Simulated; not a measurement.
# MnCH2 (sextet): inputs that go wrong at distance Mn1–C2 = 5.410 Å

2 inputs are run for MnCH2 (sextet) as typed; the log has to tell whether the result can be used and what must change.

Program: an electronic-structure code, Gaussian basis. Level of theory: the settings change from run to run. These are calculated values, not measurements.

19 further runs of the same task are left out: 2 for a mislabelled method, 1 for a known fault of the program, 13 that didn't finish, 3 set aside as unsound or not needed.

## (1) The geometry

The geometry derives from a PBE0/def2-TZVP stationary point (not a proven minimum). One bond is set to the value named and the two fragments are kept rigid.

4 atoms, charge 0, spin multiplicity 6.

Atoms are counted from 1 here; the program's logs count them from 0.

Bond lengths: C2–H3 1.096 Å, C2–H4 1.096 Å. Angles: H3–C2–H4 108.7°.

## (2) Attempt 1

File in.yaml:

```yaml
crystal:
  periodic: [false, false, false]
  atoms:
    - {symbol: Mn, position_ang: [0.000000, 0.000000, 4.376803]}
    - {symbol: C, position_ang: [0.000000, 0.000000, -1.033197]}
    - {symbol: H, position_ang: [0.000000, 0.890458, -1.671803]}
    - {symbol: H, position_ang: [0.000000, -0.890458, -1.671802]}
basis:
  gaussian: {orbitals: def2-SVP, fitting: {mean_field: def2-universal-jkfit}}
magnetization: {spin_polarized: false, initial_magnetization: 5}
correlation: {method: sc_nevpt2, electrons: outside_noble_gas}
accuracy: high
scf: {lower_state_search: light}
```

Started as:

```sh
dft run in.yaml --threads 1 --pin off --events-out ev --progress --plain --max-ram 2393MiB
```

What it wrote:

```text
Error: this correlation method needs an active space: name one as the reference
```

Wall time 0.03 s (1 thread of Intel Xeon Platinum 8488C, shared host).

**Diagnosis.** The run was refused. This method needs an active space and has none. To mend it, add an active_space block.

## (3) Attempt 2

File in.yaml:

```yaml
crystal:
  periodic: [false, false, false]
  atoms:
    - {symbol: Mn, position_ang: [0.000000, 0.000000, 4.376803]}
    - {symbol: C, position_ang: [0.000000, 0.000000, -1.033197]}
    - {symbol: H, position_ang: [0.000000, 0.890458, -1.671803]}
    - {symbol: H, position_ang: [0.000000, -0.890458, -1.671802]}
basis:
  gaussian: {orbitals: "6-31G*"}
correlation: {active_space: {window: {electrons: 7, orbitals: 7}}}
magnetization: {spin_polarized: true, initial_magnetization: 5}
```

The command is unchanged.

What it wrote:

```text
Error: invalid value for `correlation.active_space`: it starts from restricted Hartree–Fock orbitals; set hamiltonian.xc: hf without magnetization.spin_polarized
```

Run time: 0.03 s. Hardware: 1 thread of Intel Xeon Platinum 8488C, shared host.

Diagnosis: The run was refused. An active space is asked on unrestricted orbitals. Cure: drop spin_polarized: true.

## (4) How the runs ended

```
attempt                 level    ended                                              cause    time
      1  'sc_nevpt2'/def2-SVP  refused     this method needs an active space and has none  0.03 s
      2    CASSCF(7,7)/6-31G*  refused  an active space is asked on unrestricted orbitals  0.03 s
```

2 refused.
